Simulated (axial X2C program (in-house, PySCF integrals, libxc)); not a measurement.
# A two-component session on BrAs⁺: EOM-IP-CCSD levels

Aim: EOM-IP-CCSD levels of BrAs⁺, with spin–orbit coupling in the Hamiltonian from the start.

The runs use an in-house X2C program for linear molecules on PySCF integrals; two-component X2C with atomic mean-field terms, Br dyall-cv3z, As dyall-cv3z.

All values are calculated.

**1. Set-up**

task.json

```json
{"zs": [35, 33], "q": 1, "bas": ["dyall-cv3z", "dyall-cv3z"], "r0": 2.35, "eom": "ip", "rq": 0, "thr": -2.0, "nmax": 95, "grid": [1, 0.96, 1.045, 0.92, 1.09, 1.15]}
```

Keys: zs atomic numbers; q charge; bas basis sets; r0 starting distance in Å; eom kind of EOM run; thr threshold in hartree for freezing inner shells (an s shell follows its p shell); nmax most natural virtual spinors; grid distances as factors.

Command:

```bash
$ python soeom.py task.json out
```

Nuclei are Gaussian, cores are contracted, and the Gaunt term is on.

**2. EOM-IP-CCSD at 2.299 Å**

Reference: the closed shell BrAs; 12 electrons correlated, 94 virtual spinors; roots sought by Ω: 1/2: 4, 3/2: 3, 5/2: 1.

Output:

```text
two-component X2C + atomic mean field  HF
basis functions 205  fitting functions 1165  grid points 5799
iter        total energy     max residual
   1      -4861.250603559     1.88e+00
   2      -4861.949949777     2.22e-02
   3      -4861.952776202     6.32e-03
   4      -4861.953197944     1.62e-03
   5      -4861.953277296     8.55e-04
   6      -4861.953299588     4.95e-04
   7      -4861.953305313     1.62e-04
   8      -4861.953306474     5.47e-05
   9      -4861.953306675     1.55e-05
  10      -4861.953306693     9.35e-06
  11      -4861.953306697     5.24e-06
  12      -4861.953306698     2.47e-06
  13      -4861.953306698     7.34e-07
converged
one-electron -7296.28382810  Coulomb 2344.10339202  exact exchange -173.82958283  xc functional 0.00000000  nuclear repulsion 265.85457965  atomic mean-field constant -1.79786744
correlated 12  virtual 246  natural virtual 94  E(MP2) -0.271337359  MP2 remainder -0.008140115
iter   CCSD correlation   residual
   1     -0.283577053   1.48e-01
   2     -0.293298931   8.55e-02
   3     -0.297114154   6.02e-02
   4     -0.298709344   4.15e-02
   5     -0.299759590   1.93e-02
   6     -0.299968446   7.35e-03
   7     -0.300031452   2.76e-03
   8     -0.300052113   1.19e-03
   9     -0.300043788   4.79e-04
  10     -0.300047840   1.61e-04
  11     -0.300046870   5.37e-05
  12     -0.300047602   2.30e-05
  13     -0.300047599   1.08e-05
(T) -0.016797536  T1 0.0198  D1 0.0398  max T2 0.301
EOM-IP-CCSD roots
2*Omega      energy/Eh   energy/eV  one-particle weight
    1       0.31651275      8.6128      0.940
    1       0.43254658     11.7702      0.899
    1       0.44997072     12.2443      0.915
    1       0.52057915     14.1657      0.020
    3       0.39357430     10.7097      0.165
    3       0.42015295     11.4329      0.488
    3       0.51303268     13.9603      0.000
    5       0.50233402     13.6692      0.000
```

T1 in the output is the amplitude norm over the root of the electron number; divide by √2 for the Lee–Taylor value.

| Ω | vertical IE (eV) | above lowest (cm⁻¹) | spinor | weight |
| --- | --- | --- | --- | --- |
| 1/2 | 8.613 | 0 | 80% As pπ, 17% Br pπ | 0.94 |
| 1/2 | 11.770 | 25470 | 73% Br pπ, 16% As pπ | 0.90 |
| 1/2 | 12.244 | 29290 | 47% Br pσ, 29% As pσ, 11% As sσ | 0.92 |

Run time: 14 s. Hardware: 1 thread of Arm Neoverse N1, shared host; peak memory 0.77 GiB.

**3. EOM-IP-CCSD at 2.207 Å**

```csv
Ω,vertical IE (eV),above lowest (cm⁻¹),spinor,weight
1/2,8.406,0,"79% As pπ, 17% Br pπ",0.94
3/2,11.637,26050,"87% Br pπ, 8% As pπ",0.72
1/2,12.051,29390,"63% Br pπ, 15% As pπ, 9% Br pσ",0.90
1/2,12.374,32000,"38% Br pσ, 26% As pσ, 16% Br pπ",0.91
```

Run time: 16 s. Hardware: 1 thread of Arm Neoverse N1, shared host; peak memory 0.79 GiB.

**4. EOM-IP-CCSD at 2.402 Å**

| Ω | vertical IE (eV) | above lowest (cm⁻¹) | spinor | weight |
| --- | --- | --- | --- | --- |
| 1/2 | 8.829 | 0 | 80% As pπ, 18% Br pπ | 0.94 |
| 1/2 | 11.473 | 21320 | 75% Br pπ, 17% As pπ | 0.90 |
| 1/2 | 12.070 | 26140 | 53% Br pσ, 29% As pσ, 8% As sσ | 0.92 |

Wall time 20 s (1 thread of Arm Neoverse N1, shared host); peak memory 0.82 GiB.

**5. EOM-IP-CCSD at 2.115 Å**

```csv
Ω,vertical IE (eV),above lowest (cm⁻¹),spinor,weight
1/2,8.189,0,"78% As pπ, 17% Br pπ",0.95
3/2,11.921,30100,"85% Br pπ, 10% As pπ",0.83
1/2,12.282,33010,"27% Br pσ, 26% Br pπ, 23% As pσ",0.90
1/2,12.537,35070,"52% Br pπ, 15% Br pσ, 11% As pσ",0.89
```

It took 16 s on 1 thread of Arm Neoverse N1, shared host; peak memory 0.82 GiB.

**6. EOM-IP-CCSD at 2.506 Å**

```csv
Ω,vertical IE (eV),above lowest (cm⁻¹),spinor,weight
1/2,9.026,0,"79% As pπ, 19% Br pπ",0.93
3/2,10.512,11990,93% Br pπ,0.68
1/2,11.206,17580,"75% Br pπ, 19% As pπ",0.90
1/2,11.866,22910,"57% Br pσ, 28% As pσ, 6% As sσ",0.93
```

Run time: 20 s. Hardware: 1 thread of Arm Neoverse N1, shared host; peak memory 0.83 GiB.

**7. EOM-IP-CCSD at 2.644 Å**

```csv
Ω,vertical IE (eV),above lowest (cm⁻¹),spinor,weight
1/2,9.252,0,"75% As pπ, 23% Br pπ",0.92
3/2,10.258,8110,95% Br pπ,0.82
1/2,10.899,13280,"73% Br pπ, 23% As pπ",0.90
1/2,11.568,18680,"61% Br pσ, 27% As pσ",0.93
```

It took 22 s on 1 thread of Arm Neoverse N1, shared host; peak memory 0.83 GiB.

**8. Curves of the states**

Energies in eV from the lowest point of the lowest state; states are followed by energy order within each Ω.

```
R (Å)  (1)Ω=1/2  (2)Ω=1/2  (3)Ω=1/2
2.115    0.0421    4.1345    4.3899
2.207    0.0000    3.6443    3.9675
2.299    0.1234    3.2808    3.7550
2.402    0.3889    3.0326    3.6297
2.506    0.7326    2.9125    3.5730
2.644    1.2438    2.8901    3.5597
```

Constants where the minimum is well bracketed (masses 78.918 and 74.922 u):

| state | Te (cm⁻¹) | Re (Å) | ωe (cm⁻¹) |
| --- | --- | --- | --- |
| (1)Ω=1/2 | 0 | 2.180 | 393 |

**9. Summary of results**

| quantity | value |
| --- | --- |
| lowest root at 2.299 Å | Ω = 1/2, 8.613 eV |
| next root led by one particle | Ω = 1/2, about 25470 cm⁻¹ higher |
| T1 of the reference | 0.014 |
| lowest state, Re and ωe | 2.180 Å, 393 cm⁻¹ |

Removing an electron from the reference determinant of BrAs costs 8.61 eV and empties a spinor of 80% As pπ, 17% Br pπ. The closed-shell reference lies 0.68 eV above the lowest determinant found, so these energies count from an excited configuration. Errors of 0.1 to 0.3 eV are usual at this size, and roots led by higher excitations are left out, so the list is incomplete, and low states of that kind can be missing. T1 or the largest double amplitude of the reference is raised, which lowers the reliability. The bond is 0.131 Å shorter than in the closed-shell reference at CCSD (2.311 Å).
